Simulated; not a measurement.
# BAuCl3: a trial structure relaxed, part 4 of 4

Aim: relax BAuCl3 from this start, hexagonal perovskite (2H) type (P6_3/mmc, No. 194), and see where it ends.

DFT PBE, scalar-relativistic, plane waves, PAW.

## 5. Changed: occupations.width 0.001

input.yaml reads:

```yaml
crystal:
  lattice:
    - [6.9040034319, 0.0, 0.0]
    - [-3.4520017159, 5.9790423598, 0.0]
    - [0.0, 0.0, 5.8407915608]
  atoms:
    - { symbol: B, position: [0.3333333333, 0.6666666667, 0.75] }
    - { symbol: B, position: [0.6666666667, 0.3333333333, 0.25] }
    - { symbol: Au, position: [0.0, 0.0, 0.5] }
    - { symbol: Au, position: [0.0, 0.0, 0.0] }
    - { symbol: Cl, position: [0.1801408735, 0.3602817471, 0.25] }
    - { symbol: Cl, position: [0.8198591265, 0.1801408735, 0.75] }
    - { symbol: Cl, position: [0.8198591265, 0.6397182529, 0.75] }
    - { symbol: Cl, position: [0.1801408735, 0.8198591265, 0.25] }
    - { symbol: Cl, position: [0.6397182529, 0.8198591265, 0.25] }
    - { symbol: Cl, position: [0.3602817471, 0.1801408735, 0.75] }
basis:
  ecutwfc: 420
kpoints:
  mp_grid: { grid: [6, 6, 6] }
hamiltonian:
  xc: pbe
scf:
  occupations: { method: gaussian, width: 0.001 }
output:
  forces: true
  eigenvalues: true
  stress: true
```

Started as:

```console
dft run input.yaml --threads 1 --pin off --max-ram 2560MiB --backend cpu --events-out ev --progress --plain --runs-dir out
```

Standard output, shortened:

```text
Warning: RAYON_NUM_THREADS=1 ignored (pool sized by the plan → 1); use --threads N
[...]
Pseudopotentials: kind: paw
Pseudopotential: B, paw, valence charge 3, recommended cutoff 420 eV (normal), B.paw
Pseudopotential: Au, paw, valence charge 19, recommended cutoff 420 eV (normal), Au.paw
Pseudopotential: Cl, paw, valence charge 7, recommended cutoff 420 eV (normal), Cl.paw
Functional definition: PBE
[...]
Crystal: 10 atoms, lattice volume = 241.104 Å³
[...]
  atom   5  Cl     0.00000000     0.00764587     0.00000000
  atom   6  Cl    -0.00662152     0.00382293     0.00000000
  atom   7  Cl    -0.00000000    -0.00764587     0.00000000
  atom   8  Cl     0.00662152    -0.00382293     0.00000000
[...]
--- Stress (GPa, compression-positive) ---
       -0.012741      -0.000000       0.000000
        0.000000      -0.012741       0.000000
        0.000000       0.000000       0.002008
  P = ⅓ Tr σ = -0.0078 GPa (-0.078 kbar)
--- Band table (eV; the first three rows and the last of 28) ---
[...]
```

It took 21 s on 1 thread of Intel Xeon Platinum 8259CL at 2.50GHz (Skylake/Cascade Lake), shared host; peak memory 0.66 GiB.

```
    run     ending        energy change  pressure (GPa)  gap (eV)  force (eV/Å)  cycles     time
 step 4  converged                    0             0.0      0.00          0.00       -  1.8 min
variant  converged  +0.3 meV/atom (σ→0)             0.0      0.00          0.01      13     21 s
```

Changing the smearing hardly moves the energy: +0.3 meV/atom.

## 6. Results

What follows sums up all 4 parts. Changes of volume or cell count from the first structure of part 1.

Formation energies count from the elements, computed with the same settings in runs not shown here.

```
                          quantity                                                                       value
                              cell  a = 6.904 Å, b = 6.904 Å, c = 5.841 Å, α = 90.00°, β = 90.00°, γ = 120.00°
                       space group                                                          P6_3/mmc (No. 194)
                            volume                                                               24.11 Å³/atom
                   gap on the mesh                                                                none (metal)
formation energy from the elements                                                              +0.838 eV/atom
```

In words: The space group stayed P6_3/mmc, and from the first guess the volume went from 20.85 to 24.11 Å³/atom. The formation energy of +0.84 eV/atom is positive, so the elements lie lower than this structure; another structure of the compound can lie lower. The runs treat Au without spin-orbit coupling.
